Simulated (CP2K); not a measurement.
# CH7AlBNO2 (SMILES OC(O)N[BH][AlH2]): GFN2-xTB

What is the energy difference between two shapes of CH7AlBNO2 at GFN2-xTB? 

Program for the calculation: CP2K 2026.2.

1 further run of the same task is left out (set aside as unsound or not needed).

**1. The structure to begin with**

CH7AlBNO2 has 13 atoms, charge 0, and is taken as a singlet. SMILES: `OC(O)N[BH][AlH2]`. The shape comes from a force field and isn't a relaxed structure. This is one conformer, not always the lowest.

Bond lengths: O1–C2 1.467 Å, C2–O3 1.403 Å, C2–N4 1.522 Å, N4–B5 1.566 Å, B5–Al6 2.087 Å, O1–H7 1.000 Å, C2–H8 1.090 Å, O3–H9 1.058 Å, N4–H10 0.992 Å, B5–H11 1.199 Å, Al6–H12 1.613 Å, Al6–H13 1.635 Å. Some angles: O1–C2–O3 109.1°, O1–C2–N4 107.0°, O3–C2–N4 111.5°, C2–N4–B5 106.6°, N4–B5–Al6 117.7°, O1–C2–H8 109.8°, O3–C2–H8 108.8°, N4–C2–H8 110.6°, C2–O1–H7 102.9°, C2–O3–H9 106.5°.

**2. The energy at GFN2-xTB**

molecule.pdb reads:

```
HETATM    1 O    MOL A   1       0.740  -2.596  -0.325  1.00  0.00           O
HETATM    2 C    MOL A   1      -0.218  -1.521  -0.044  1.00  0.00           C
HETATM    3 O    MOL A   1      -0.785  -1.730   1.222  1.00  0.00           O
HETATM    4 N    MOL A   1       0.554  -0.211  -0.099  1.00  0.00           N
HETATM    5 B    MOL A   1      -0.502   0.937   0.036  1.00  0.00           B
HETATM    6 Al   MOL A   1       0.199   2.902   0.068  1.00  0.00          AL
HETATM    7 H    MOL A   1       0.879  -2.519  -1.312  1.00  0.00           H
HETATM    8 H    MOL A   1      -1.012  -1.529  -0.790  1.00  0.00           H
HETATM    9 H    MOL A   1       0.014  -1.711   1.915  1.00  0.00           H
HETATM   10 H    MOL A   1       0.912  -0.120  -1.020  1.00  0.00           H
HETATM   11 H    MOL A   1      -1.674   0.758   0.215  1.00  0.00           H
HETATM   12 H    MOL A   1       1.782   3.175  -0.081  1.00  0.00           H
HETATM   13 H    MOL A   1      -0.868   4.130   0.231  1.00  0.00           H
END
```

mol.inp reads:

```
&GLOBAL
    PROJECT mol
    RUN_TYPE ENERGY
    PRINT_LEVEL MEDIUM
&END GLOBAL
&FORCE_EVAL
    METHOD QS
    &DFT
        &QS
            METHOD XTB
            EPS_DEFAULT 1.0E-10
            &XTB
                GFN_TYPE TBLITE
                &TBLITE
                    METHOD GFN2
                &END TBLITE
                CHECK_ATOMIC_CHARGES F
            &END XTB
        &END QS
        &POISSON
            PERIODIC NONE
            POISSON_SOLVER ANALYTIC
        &END POISSON
        &SCF
            SCF_GUESS ATOMIC
            EPS_SCF 1.0E-06
            MAX_SCF 150
            ADDED_MOS 2
            &DIAGONALIZATION
                ALGORITHM STANDARD
            &END DIAGONALIZATION
            &MIXING
                METHOD DIRECT_P_MIXING
                ALPHA 0.4
            &END MIXING
            &SMEAR ON
                METHOD FERMI_DIRAC
                ELECTRONIC_TEMPERATURE [K] 300
            &END SMEAR
        &END SCF
        &PRINT
            &MOMENTS
                PERIODIC F
                REFERENCE COM
                MAX_MOMENT 1
            &END MOMENTS
            &MO ON
                ENERGIES T
                OCCUPATION_NUMBERS T
                NDIGITS 6
                &EACH
                    QS_SCF 0
                &END EACH
                ADD_LAST NUMERIC
            &END MO
            &HIRSHFELD OFF
            &END HIRSHFELD
        &END PRINT
    &END DFT
    &SUBSYS
        &CELL
            ABC 19.5 22.7 19.2
            PERIODIC NONE
        &END CELL
        &TOPOLOGY
            COORD_FILE_NAME molecule.pdb
            COORD_FILE_FORMAT PDB
            CONN_FILE_FORMAT OFF
            &CENTER_COORDINATES
            &END CENTER_COORDINATES
        &END TOPOLOGY
    &END SUBSYS
&END FORCE_EVAL
```

Started as:

```
$ OMP_NUM_THREADS=1 cp2k.psmp -i mol.inp -o mol.out
```

Log:

```text
CP2K| version string:                                       CP2K version 2026.2
[...]
 GLOBAL| Method name                                                        CP2K
[...]
 GLOBAL| Run type                                                         ENERGY
[...]
                             - Atoms:                                         13
[...]
                             - Spherical basis functions:                     36
[...]
 Number of electrons:                                                         34
[...]
  *** SCF run converged in    17 steps ***
[...]
  Fermi energy:                                                -0.32096670331979
[...]
 TB_DIPOLE| Moment [Debye]          0.17523498      -0.38796834      -1.49921435
 TB_DIPOLE| Derivative [a.u.]       0.00000000       0.00000000       0.00000000
[...]
 ENERGY| Total FORCE_EVAL ( QS ) energy [hartree]            -19.000382771133339
[...]
```

Run time: 1.2 s. Hardware: 1 thread of Intel Xeon Platinum 8259CL at 2.50GHz (Skylake/Cascade Lake), shared host; peak memory 0.19 GiB.

**3. The distorted shape, same level**

molecule.pdb reads:

```
HETATM    1 O    MOL A   1       0.754  -2.567  -0.244  1.00  0.00           O
HETATM    2 C    MOL A   1      -0.263  -1.489   0.064  1.00  0.00           C
HETATM    3 O    MOL A   1      -0.776  -1.851   1.001  1.00  0.00           O
HETATM    4 N    MOL A   1       0.473  -0.282  -0.200  1.00  0.00           N
HETATM    5 B    MOL A   1      -0.417   0.888   0.032  1.00  0.00           B
HETATM    6 Al   MOL A   1       0.226   2.884   0.099  1.00  0.00          AL
HETATM    7 H    MOL A   1       0.941  -2.484  -1.311  1.00  0.00           H
HETATM    8 H    MOL A   1      -1.001  -1.663  -0.843  1.00  0.00           H
HETATM    9 H    MOL A   1       0.156  -1.521   1.856  1.00  0.00           H
HETATM   10 H    MOL A   1       0.889  -0.279  -1.041  1.00  0.00           H
HETATM   11 H    MOL A   1      -1.723   0.687   0.309  1.00  0.00           H
HETATM   12 H    MOL A   1       1.696   3.164  -0.073  1.00  0.00           H
HETATM   13 H    MOL A   1      -0.887   4.088   0.300  1.00  0.00           H
END
```

gas.inp reads:

```
&GLOBAL
   PROJECT_NAME gas
   RUN_TYPE ENERGY
   PRINT_LEVEL MEDIUM
&END

&FORCE_EVAL
   METHOD QUICKSTEP
   &DFT
      CHARGE 0
      MULTIPLICITY 1
      &QS
         METHOD XTB
         EPS_DEFAULT 1.0E-10
         &XTB
            GFN_TYPE TBLITE
            &TBLITE
               METHOD GFN2
            &END
            CHECK_ATOMIC_CHARGES F
         &END
      &END
      &POISSON
         PERIODIC NONE
         POISSON_SOLVER ANALYTIC
      &END
      &SCF
         SCF_GUESS ATOMIC
         EPS_SCF 1.0E-06
         MAX_SCF 150
         ADDED_MOS 2
         &DIAGONALIZATION
            ALGORITHM STANDARD
         &END
         &MIXING
            METHOD DIRECT_P_MIXING
            ALPHA 0.4
         &END
         &SMEAR ON
            METHOD FERMI_DIRAC
            ELECTRONIC_TEMPERATURE [K] 300
         &END
      &END
      &PRINT
         &MOMENTS
            PERIODIC F
            REFERENCE COM
            MAX_MOMENT 1
         &END
         &MO ON
            ENERGIES T
            OCCUPATION_NUMBERS T
            NDIGITS 6
            &EACH
               QS_SCF 0
            &END
            ADD_LAST NUMERIC
         &END
         &HIRSHFELD OFF
         &END
      &END
   &END
   &SUBSYS
      &CELL
         ABC [angstrom] 19.4 22.7 19.2
         PERIODIC NONE
      &END
      &TOPOLOGY
         COORD_FILE_NAME molecule.pdb
         COORD_FILE_FORMAT PDB
         CONN_FILE_FORMAT OFF
         &CENTER_COORDINATES
         &END
      &END
   &END
&END
```

Started as:

```
$ OMP_NUM_THREADS=1 cp2k.psmp gas.inp > gas.out
```

Log:

```text
CP2K| version string:                                       CP2K version 2026.2
[...]
 GLOBAL| Method name                                                        CP2K
[...]
 GLOBAL| Run type                                                         ENERGY
[...]
                             - Atoms:                                         13
[...]
                             - Spherical basis functions:                     36
[...]
 Number of electrons:                                                         34
[...]
  *** SCF run converged in    19 steps ***
[...]
  Fermi energy:                                                -0.31503592113623
[...]
 TB_DIPOLE| Moment [Debye]          0.57940610       0.49651939      -0.28110141
 TB_DIPOLE| Derivative [a.u.]       0.00000000       0.00000000       0.00000000
[...]
 ENERGY| Total FORCE_EVAL ( QS ) energy [hartree]            -18.889117553047022
[...]
```

It took 1.1 s on 1 thread of Intel Xeon Platinum 8259CL at 2.50GHz (Skylake/Cascade Lake), shared host; peak memory 0.19 GiB.

**4. Results**

Level: GFN2-xTB.

| quantity | value |
| --- | --- |
| first shape: total energy | -19.00038 Eh |
| first shape: dipole moment (from atomic charges alone) | 1.56 D |
| first shape: HOMO energy | -9.91 eV |
| first shape: LUMO energy | -7.86 eV |
| first shape: HOMO–LUMO gap | 2.05 eV |
| distorted shape: total energy | -18.88912 Eh |
| distorted shape: dipole moment (from atomic charges alone) | 0.81 D |
| distorted shape: HOMO energy | -9.92 eV |
| distorted shape: LUMO energy | -7.69 eV |
| distorted shape: HOMO–LUMO gap | 2.22 eV |
| energy change with the atoms displaced | 3.028 eV |

With the atoms displaced the energy rises by 3.03 eV (292 kJ/mol). The first shape isn't relaxed at this level, so the change isn't measured from a minimum. The dipole (first shape) comes from point charges on the atoms alone, without atomic dipoles, so it is partial. The dipole (distorted shape) comes from point charges on the atoms alone, without atomic dipoles, so it is partial.
